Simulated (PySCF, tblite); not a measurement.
# C₄H₈GeN₂O₂: geometry, infrared bands and NMR shifts

Aim: predict the infrared bands and NMR shifts of C₄H₈GeN₂O₂ (`C[O][Ge@@H]([C]#N)[N](C)C=O`).

The runs use tblite 0.8.0 and PySCF 2.14.0, with density-fitted response routines of our own; the level of theory stands in each step. All values are computed, except where a source is named. Atoms are numbered from 0 throughout.

## 1. The molecule as given

17 atoms, charge 0, multiplicity 1; geometry from: force field or distance geometry start.

Bonds of the start (Å): C0–O1 1.40, O1–Ge2 1.77, Ge2–C3 1.90, C3–N4 1.15, Ge2–N5 1.86, N5–C6 1.45, N5–C7 1.43, C7–O8 1.28, C0–H9 1.11, C0–H10 1.09, C0–H11 1.11, Ge2–H12 1.56, C6–H13 1.13, C6–H14 1.09, C6–H15 1.10, C7–H16 1.08.

## 2. Relaxing the molecule with GFN2-xTB

What the job is given:

```
{"job": {"kind": "relax", "xc": "GFN2-xTB", "basis": "xTB"}, "charge": 0, "multiplicity": 1}
C      2.584400    -0.640500    -0.537100
O      1.479500     0.125100    -0.921900
Ge     0.480600     0.676400     0.430900
C      0.347700     2.572200     0.436300
N      0.272900     3.723100     0.453900
N     -1.204400    -0.089800     0.233500
C     -1.437800    -0.971200    -0.895200
C     -2.256900     0.161600     1.162800
O     -3.355400    -0.446300     0.899200
H      3.495500    -0.141100    -0.923200
H      2.686300    -0.766500     0.542300
H      2.491700    -1.616200    -1.050100
H      1.026500     0.237200     1.826800
H     -0.900700    -1.942200    -0.672400
H     -1.041100    -0.518600    -1.802800
H     -2.518200    -1.157800    -0.917300
H     -2.157800     0.806700     2.023200
```

Launch:

```console
$ OMP_NUM_THREADS=1 python probes_run.py task.json out
```

The driver reads the jobs from task.json and runs them one after another.

Output:

```text
step      E/eV     max force
  0    -775.02322    6.053
  1    -775.27352    4.967
  2    -775.42998    4.379
  3    -775.48375    2.989
  4    -775.58285    0.710
  5    -775.61845    0.686
  6    -775.65761    0.648
  7    -775.67347    0.316
  8    -775.69157    0.283
  9    -775.70536    0.461
 10    -775.71495    0.402
 11    -775.72213    0.220
 12    -775.72916    0.201
 13    -775.73587    0.219
 14    -775.74125    0.192
 15    -775.74546    0.168
 16    -775.74914    0.161
 17    -775.75234    0.157
 18    -775.75529    0.199
 19    -775.75844    0.175
 20    -775.76193    0.174
 21    -775.76543    0.146
 22    -775.76821    0.170
 23    -775.76994    0.163
 24    -775.77103    0.088
 25    -775.77185    0.072
 26    -775.77258    0.081
 27    -775.77345    0.126
 28    -775.77455    0.132
 29    -775.77572    0.093
 30    -775.77661    0.066
 31    -775.77715    0.056
 32    -775.77754    0.050
 33    -775.77794    0.056
 34    -775.77836    0.064
 35    -775.77874    0.066
 36    -775.77911    0.058
 37    -775.77949    0.052
 38    -775.77987    0.053
 39    -775.78021    0.051
 40    -775.78049    0.047
 41    -775.78074    0.044
 42    -775.78101    0.053
 43    -775.78129    0.065
 44    -775.78151    0.050
 45    -775.78165    0.030
 46    -775.78177    0.031
 47    -775.78191    0.050
 48    -775.78210    0.065
 49    -775.78229    0.054
 50    -775.78243    0.026
 51    -775.78254    0.026
 52    -775.78266    0.037
 53    -775.78280    0.046
 54    -775.78295    0.034
 55    -775.78307    0.031
 56    -775.78315    0.024
 57    -775.78324    0.033
 58    -775.78334    0.032
 59    -775.78344    0.028
 60    -775.78353    0.029
 61    -775.78361    0.029
 62    -775.78375    0.035
 63    -775.78398    0.040
 64    -775.78437    0.058
 65    -775.78497    0.072
 66    -775.78582    0.080
 67    -775.78696    0.084
 68    -775.78829    0.090
 69    -775.78964    0.093
 70    -775.79078    0.087
 71    -775.79115    0.135
 72    -775.79177    0.209
 73    -775.79322    0.128
 74    -775.79435    0.077
 75    -775.79618    0.085
 76    -775.79782    0.173
 77    -775.79991    0.181
 78    -775.80203    0.170
 79    -775.80361    0.084
 80    -775.80431    0.076
 81    -775.80468    0.059
 82    -775.80503    0.056
 83    -775.80533    0.042
 84    -775.80575    0.037
 85    -775.80609    0.058
 86    -775.80636    0.051
 87    -775.80658    0.047
 88    -775.80688    0.045
 89    -775.80728    0.046
 90    -775.80773    0.047
 91    -775.80811    0.050
 92    -775.80848    0.052
 93    -775.80892    0.061
 94    -775.80948    0.065
 95    -775.81006    0.057
 96    -775.81051    0.063
 97    -775.81086    0.048
 98    -775.81121    0.040
 99    -775.81158    0.049
100    -775.81191    0.040
101    -775.81215    0.040
102    -775.81238    0.038
103    -775.81268    0.040
104    -775.81306    0.068
105    -775.81341    0.051
106    -775.81365    0.033
107    -775.81379    0.039
108    -775.81387    0.024
109    -775.81392    0.019
110    -775.81395    0.016
111    -775.81399    0.012
112    -775.81403    0.012
113    -775.81408    0.015
114    -775.81414    0.022
115    -775.81424    0.027
116    -775.81438    0.032
117    -775.81457    0.035
118    -775.81474    0.030
119    -775.81486    0.022
120    -775.81495    0.018
121    -775.81503    0.016
122    -775.81511    0.018
123    -775.81518    0.022
124    -775.81526    0.024
125    -775.81538    0.024
126    -775.81557    0.033
127    -775.81588    0.051
128    -775.81634    0.071
129    -775.81697    0.085
130    -775.81780    0.074
131    -775.81867    0.098
132    -775.81946    0.058
133    -775.82021    0.096
134    -775.82097    0.096
135    -775.82191    0.061
136    -775.82298    0.078
137    -775.82415    0.107
138    -775.82463    0.134
139    -775.82533    0.054
140    -775.82573    0.055
141    -775.82628    0.058
142    -775.82678    0.068
143    -775.82722    0.098
144    -775.82780    0.060
145    -775.82862    0.080
146    -775.82874    0.149
147    -775.82991    0.061
148    -775.83066    0.062
149    -775.83177    0.155
150    -775.83292    0.116
151    -775.83431    0.097
152    -775.82905    0.443
153    -775.83673    0.124
154    -775.83843    0.059
155    -775.83860    0.323
156    -775.84211    0.054
157    -775.84429    0.081
158    -775.84146    0.445
159    -775.84835    0.090
160    -775.85023    0.086
161    -775.84646    0.375
162    -775.85300    0.053
163    -775.85410    0.085
164    -775.85510    0.152
165    -775.85639    0.055
166    -775.85708    0.056
167    -775.85816    0.104
168    -775.85928    0.066
169    -775.85968    0.098
170    -775.86034    0.100
171    -775.86111    0.073
172    -775.86167    0.056
173    -775.86261    0.163
174    -775.86340    0.089
175    -775.86451    0.093
176    -775.86627    0.115
177    -775.86796    0.090
178    -775.86945    0.074
179    -775.87052    0.094
180    -775.87143    0.105
181    -775.87216    0.095
182    -775.87285    0.057
183    -775.87360    0.059
184    -775.87439    0.065
185    -775.87506    0.065
186    -775.87557    0.061
187    -775.87588    0.137
188    -775.87606    0.034
189    -775.87627    0.052
190    -775.87667    0.102
191    -775.87703    0.112
192    -775.87738    0.064
193    -775.87762    0.040
194    -775.87779    0.032
195    -775.87787    0.026
196    -775.87795    0.029
197    -775.87806    0.028
198    -775.87817    0.026
199    -775.87825    0.022
200    -775.87832    0.023
201    -775.87838    0.028
202    -775.87846    0.028
203    -775.87855    0.026
204    -775.87866    0.025
205    -775.87876    0.023
206    -775.87887    0.029
207    -775.87902    0.027
208    -775.87921    0.035
209    -775.87947    0.044
210    -775.87987    0.048
211    -775.88058    0.062
212    -775.88097    0.069
213    -775.88131    0.087
214    -775.88172    0.086
215    -775.88202    0.050
216    -775.88235    0.045
217    -775.88268    0.048
218    -775.88307    0.045
219    -775.88345    0.063
220    -775.88375    0.065
221    -775.88406    0.054
222    -775.88435    0.048
223    -775.88467    0.041
224    -775.88508    0.037
225    -775.88543    0.035
226    -775.88568    0.047
227    -775.88576    0.053
228    -775.88599    0.033
229    -775.88617    0.038
230    -775.88641    0.043
231    -775.88669    0.045
232    -775.88705    0.056
233    -775.88758    0.066
234    -775.88845    0.064
235    -775.88974    0.072
236    -775.89119    0.082
237    -775.89252    0.077
238    -775.89087    0.219
239    -775.89362    0.093
240    -775.89408    0.044
241    -775.89446    0.043
242    -775.89486    0.075
243    -775.89509    0.034
244    -775.89519    0.017
245    -775.89527    0.020
246    -775.89531    0.016
247    -775.89534    0.015
248    -775.89537    0.016
249    -775.89540    0.017
250    -775.89545    0.018
251    -775.89552    0.019
252    -775.89559    0.019
253    -775.89565    0.018
254    -775.89569    0.019
255    -775.89573    0.018
256    -775.89576    0.011
257    -775.89579    0.009
```

Step by step: (not every step is listed)

```
step  energy from step 0 (eV)  largest force (eV/Å)
   0                   0.0000                6.0527
   1                  -0.2503                4.9667
   2                  -0.4068                4.3794
   3                  -0.4605                2.9888
   4                  -0.5596                0.7105
   5                  -0.5952                0.6861
   6                  -0.6344                0.6484
   7                  -0.6502                0.3155
   8                  -0.6683                0.2833
  32                  -0.7543                0.0504
  56                  -0.7599                0.0238
  80                  -0.7811                0.0762
 104                  -0.7898                0.0679
 128                  -0.7931                0.0709
 152                  -0.8058                0.4426
 176                  -0.8430                0.1153
 200                  -0.8551                0.0230
 224                  -0.8619                0.0372
 248                  -0.8721                0.0155
 252                  -0.8724                0.0192
 253                  -0.8724                0.0177
 254                  -0.8725                0.0186
 255                  -0.8725                0.0181
 256                  -0.8725                0.0112
 257                  -0.8726                0.0090
```

Close pairs (by a distance rule), those that changed most:

```
   bond  before (Å)  after (Å)  change (Å)
  C7–O8       1.283      1.202      -0.081
  N5–C7       1.426      1.352      -0.075
Ge2–H12       1.562      1.512      -0.050
 C6–H13       1.132      1.093      -0.039
 C7–H16       1.080      1.111      +0.032
 O1–Ge2       1.770      1.741      -0.029
 Ge2–C3       1.900      1.923      +0.023
  C0–O1       1.398      1.418      +0.020
```

The next job starts from the end point, and lists it.

## 3. Vibrational analysis with GFN2-xTB

What the job is given:

```
{"job": {"kind": "ir", "xc": "GFN2-xTB", "basis": "xTB"}, "charge": 0, "multiplicity": 1}
C      2.382265    -0.989999    -0.158836
O      1.804224     0.300723    -0.261822
Ge     0.449716     0.947115     0.620274
C      0.249456     2.651285    -0.248263
N      0.098112     3.673447    -0.736194
N     -1.066293    -0.062204     0.274211
C     -1.537913    -0.178250    -1.098357
C     -1.725020    -0.748074     1.235031
O     -2.676167    -1.465432     1.075009
H      3.054244    -1.099713    -1.010519
H      2.955335    -1.089792     0.764934
H      1.625255    -1.777130    -0.193813
H      0.632711     1.045636     2.117882
H     -0.816364    -0.728732    -1.706810
H     -1.677103     0.815880    -1.528943
H     -2.487156    -0.713206    -1.089039
H     -1.272301    -0.569523     2.234269
```

Output:

```text
mode    cm-1     km/mol
  1      34.3      5.07
  2      53.0      0.36
  3      56.3      2.88
  4      75.3      4.29
  5      84.5      1.62
  6      99.3      0.26
  7     135.3     17.04
  8     175.5      8.80
  9     221.4      1.81
 10     249.4      6.15
 11     276.2     20.00
 12     329.5     12.53
 13     344.2      2.09
 14     366.9     32.60
 15     373.2     32.41
 16     474.1     48.68
 17     497.2    115.05
 18     613.4    107.29
 19     627.4    105.04
 20     766.1     21.49
 21     918.2      9.38
 22     982.8    107.03
 23    1046.9    153.35
 24    1108.9      1.43
 25    1126.9      1.82
 26    1132.6      5.22
 27    1135.2     22.45
 28    1292.4    154.18
 29    1391.3     15.79
 30    1397.7     25.75
 31    1411.1      0.73
 32    1455.4     12.17
 33    1468.9     13.22
 34    1473.0      5.15
 35    1476.8      2.93
 36    1771.4    724.45
 37    1883.3    274.16
 38    2347.0     26.80
 39    2698.6    165.45
 40    2947.5     28.40
 41    2956.9     25.39
 42    2963.9     25.21
 43    2969.7     21.10
 44    2993.4     17.10
 45    3014.1      4.47
```

Which atoms move in the most intense modes:

```
cm⁻¹  km/mol                                atoms
 497   115.0           O1 55 %, Ge2 25 %, C0 11 %
 613   107.3                             H12 91 %
 983   107.0  C6 28 %, N5 25 %, C7 15 %, H14 12 %
1047   153.3                     O1 51 %, C0 44 %
1292   154.2                     N5 56 %, C7 19 %
1771   724.5                     C7 62 %, O8 35 %
1883   274.2                             H12 98 %
2699   165.4                             H16 94 %
```

## 4. Shielding tensors: PBE0/pcSseg-1

Settings changed since step 3:

```diff
@@ -1,2 +1,2 @@
-{"job": {"kind": "ir", "xc": "GFN2-xTB", "basis": "xTB"}, "charge": 0, "multiplicity": 1}
+{"job": {"kind": "nmr", "xc": "PBE0", "basis": "pcSseg-1"}, "charge": 0, "multiplicity": 1}
 C      2.382265    -0.989999    -0.158836
```

With the program's defaults for keys left out, this is: GIAO PBE0/pcSseg-1 NMR shielding, non-relativistic, gas phase.

Output:

```text
coarse grid: 68512 points
cycle   1  E = -2492.9169293551  dE =  6.662e-01  |g| = 1.412e+00  |ddm| = 3.900e+00
cycle   2  E = -2491.8055317092  dE =  1.111e+00  |g| = 2.724e+00  |ddm| = 3.110e+00
cycle   3  E = -2493.1622109057  dE = -1.357e+00  |g| = 4.878e-01  |ddm| = 2.577e+00
cycle   4  E = -2493.1999170207  dE = -3.771e-02  |g| = 1.884e-01  |ddm| = 4.068e-01
cycle   5  E = -2493.2052976817  dE = -5.381e-03  |g| = 6.926e-02  |ddm| = 1.441e-01
cycle   6  E = -2493.2060894297  dE = -7.917e-04  |g| = 2.123e-02  |ddm| = 5.095e-02
cycle   7  E = -2493.2061640843  dE = -7.465e-05  |g| = 1.003e-02  |ddm| = 1.629e-02
cycle   8  E = -2493.2061841064  dE = -2.002e-05  |g| = 1.707e-03  |ddm| = 6.668e-03
cycle   9  E = -2493.2061845801  dE = -4.737e-07  |g| = 7.591e-04  |ddm| = 1.597e-03
final grid: 145248 points
cycle  10  E = -2493.2061553947  dE =  1.659e-07  |g| = 1.312e-03  |ddm| = 1.693e-03
cycle  11  E = -2493.2061546930  dE =  7.017e-07  |g| = 2.384e-03  |ddm| = 2.459e-03
cycle  12  E = -2493.2061556960  dE = -1.003e-06  |g| = 1.893e-04  |ddm| = 1.615e-03
cycle  13  E = -2493.2061557034  dE = -7.347e-09  |g| = 2.332e-05  |ddm| = 1.355e-04
cycle  14  E = -2493.2061557035  dE = -1.151e-10  |g| = 6.296e-06  |ddm| = 2.171e-05
converged SCF energy = -2493.2061557035

GIAO shielding tensors (ppm)
atom      isotropic    diamagn.    paramagn.     s11        s22        s33       span
  0 C      130.680     243.566    -112.886    100.366    105.535    186.139     85.774
  1 O      315.048     402.269     -87.220    266.854    318.800    359.491     92.637
  2 Ge    1377.722    2756.500   -1378.779   1251.451   1393.602   1488.113    236.662
  3 C       67.815     264.685    -196.870    -46.389    -40.654    290.489    336.878
  4 N      -92.651     337.414    -430.065   -305.964   -280.398    308.408    614.372
  5 N      124.604     339.173    -214.569     33.686    158.018    182.108    148.422
  6 C      160.291     247.447     -87.156    130.764    163.648    186.460     55.696
  7 C       24.275     246.481    -222.206    -75.152     59.194     88.783    163.935
  8 O      -98.893     398.023    -496.916   -424.558   -216.742    344.621    769.179
  9 H       27.475      28.081      -0.606     23.139     24.643     34.644     11.505
 10 H       27.885      28.339      -0.454     23.446     25.093     35.115     11.669
 11 H       27.956      31.184      -3.227     22.801     26.550     34.518     11.717
 12 H       26.016      28.186      -2.170     19.984     20.424     37.640     17.656
 13 H       29.237      31.981      -2.743     23.360     28.245     36.106     12.745
 14 H       28.988      30.983      -1.996     23.278     28.385     35.300     12.021
 15 H       26.932      30.644      -3.712     21.624     26.685     32.487     10.863
 16 H       23.572      28.977      -5.405     18.339     24.629     27.746      9.407
```

Wall time 77 s (1 thread of Arm Neoverse V1, shared host); peak memory 0.96 GiB.

The references, computed at this level on geometries of the same kind, shield at (ppm): 1H TMS 31.72, 13C TMS 186.9, 15N NH3 267.7, 17O H2O 336.1, 73Ge GeMe4 1331. Their shielding less the atom's gives the shift. The references are single molecules in the gas phase, so shifts against H2O, NH3, PH3, H3PO4 or CFCl3 are not on the usual liquid scales and can be off by tens of ppm. Atoms listed in one row are averaged.

```
        atoms                                environment  σ (ppm)  δ (ppm)
           C7                      amide carbonyl carbon     24.3    162.7
           C3                             nitrile carbon     67.8    119.1
           C0                  methyl carbon bonded to O    130.7     56.2
           C6                  methyl carbon bonded to N    160.3     26.6
          H16       hydrogen on an amide carbonyl carbon    23.57     8.15
          H12  hydrogen on a germanium bonded to C, N, O    26.02     5.70
 H9, H10, H11    hydrogen on a methyl carbon bonded to O    27.77     3.94
H13, H14, H15    hydrogen on a methyl carbon bonded to N    28.39     3.33
           O8                 amide-type carbonyl oxygen    -98.9    435.0
           O1                     oxygen bonded to C, Ge    315.0     21.0
          Ge2             germanium bonded to C, N, O, H     1378      -47
           N4                           nitrile nitrogen    -92.7    360.4
           N5                        amide-type nitrogen    124.6    143.1
```

The run also stored atomic charges by several schemes (e):

```
atoms  Mulliken    IAO  Hirshfeld  ESP fit
   C0     -0.01  -0.20      -0.04    -0.24
   O1     -0.72  -0.61      -0.24    -0.31
  Ge2      1.21   1.10       0.54     0.43
   C3     -0.18  -0.14      -0.03     0.18
   N4     -0.22  -0.17      -0.18    -0.36
   N5     -0.87  -0.42      -0.14    -0.14
   C6     -0.08  -0.32      -0.07    -0.39
   C7      0.44   0.31       0.13     0.42
   O8     -0.42  -0.47      -0.27    -0.49
```

Mayer bond orders: C0–O1 0.89, O1–Ge2 0.89, Ge2–C3 0.77, C3–N4 2.95, Ge2–N5 0.73, N5–C6 0.90, N5–C7 1.14, C7–O8 1.94.

The fields below are evaluated on a grid from the run's orbitals.

Frontier orbitals at PBE0/pcSseg-1, with the share of their density that lies nearest to each atom:

```
orbital  energy (eV)                     lies on
   HOMO        -7.90   O8 70 %; H16 12 %; N5 7 %
   LUMO        -0.86  C3 26 %; N4 23 %; Ge2 17 %
```

ELF in a plane through or near 4 of the atoms.

Values, 10 rows by 14 columns:
```
0.00 0.00 0.00 0.00 0.00 0.00 0.00 0.00 0.00 0.00 0.00 0.00 0.00 0.00
0.00 0.00 0.00 0.00 0.00 0.00 0.21 0.58 0.31 0.00 0.00 0.00 0.00 0.00
0.00 0.00 0.00 0.00 0.00 0.16 0.53 0.70 0.54 0.09 0.00 0.00 0.00 0.00
0.00 0.00 0.00 0.00 0.00 0.12 0.80 0.68 0.53 0.04 0.00 0.00 0.00 0.00
0.00 0.00 0.00 0.06 0.56 0.40 0.73 0.32 0.41 0.39 0.01 0.00 0.00 0.00
0.00 0.00 0.68 0.92 0.27 0.12 0.20 0.54 0.71 0.62 0.11 0.05 0.00 0.00
0.00 0.00 0.69 0.98 0.53 0.07 0.00 0.09 0.51 0.83 0.66 0.62 0.02 0.00
0.00 0.00 0.00 0.00 0.00 0.00 0.00 0.00 0.07 0.48 0.61 0.20 0.00 0.00
0.00 0.00 0.00 0.00 0.00 0.00 0.00 0.00 0.00 0.00 0.00 0.00 0.00 0.00
0.00 0.00 0.00 0.00 0.00 0.00 0.00 0.00 0.00 0.00 0.00 0.00 0.00 0.00
```
The map spans 11.5 Å across and 12.7 Å up, centred on the molecule. Atoms in the plane (x, y in Å): Ge2 (-0.4, 0.8), C7 (1.7, -1.1), O8 (2.5, -1.9), H10 (-3.0, -1.0).

On the surface of density 0.002 e/bohr³ the electrostatic potential runs from -1.69 V near O8 to 1.98 V near H12.

## 5. Summary of results

| quantity | value |
| --- | --- |
| strongest single infrared mode (GFN2-xTB) | 1771 cm⁻¹, 724 km/mol |
| zero-point energy (GFN2-xTB) | 73.2 kcal/mol |
| 13C shifts against TMS (PBE0/pcSseg-1) | 162.7, 119.1, 56.2, 26.6 ppm |
| 1H shifts against TMS (PBE0/pcSseg-1, means over atoms taken as alike) | 8.15, 5.70, 3.94, 3.33 ppm |
| 17O shifts against H2O (PBE0/pcSseg-1) | 435.0, 21.0 ppm |
| 73Ge shifts against GeMe4 (PBE0/pcSseg-1) | -47 ppm |
| 15N shifts against NH3 (PBE0/pcSseg-1) | 360.4, 143.1 ppm |
| surface potential, least and greatest | -1.69 V and 1.98 V |

The optimisation took 257 steps and gained 0.873 eV; among the close pairs (by a distance rule), C7–O8 changed most, from 1.283 to 1.202 Å. No mode is imaginary among the 45: a minimum at this level. The strongest single mode, at 1771 cm⁻¹, moves mainly C7 and O8. Unscaled tight-binding wavenumbers are off by several per cent, some by more. Its intensities can rank the bands wrongly. The most deshielded carbon is C7 (amide carbonyl carbon), at 162.7 ppm: it is a carbonyl in resonance with an O or N lone pair, the region of acids, esters and amides. At PBE0/pcSseg-1: Shielding is most anisotropic at O8 (span 769 ppm, paramagnetic term -497 ppm). By nearest atom (PBE0/pcSseg-1), the HOMO sits on O8 70 %; H16 12 % and the LUMO on C3 26 %; N4 23 %. Spin-orbit coupling is left out, which matters for shieldings and couplings at and beside the heavy atoms.
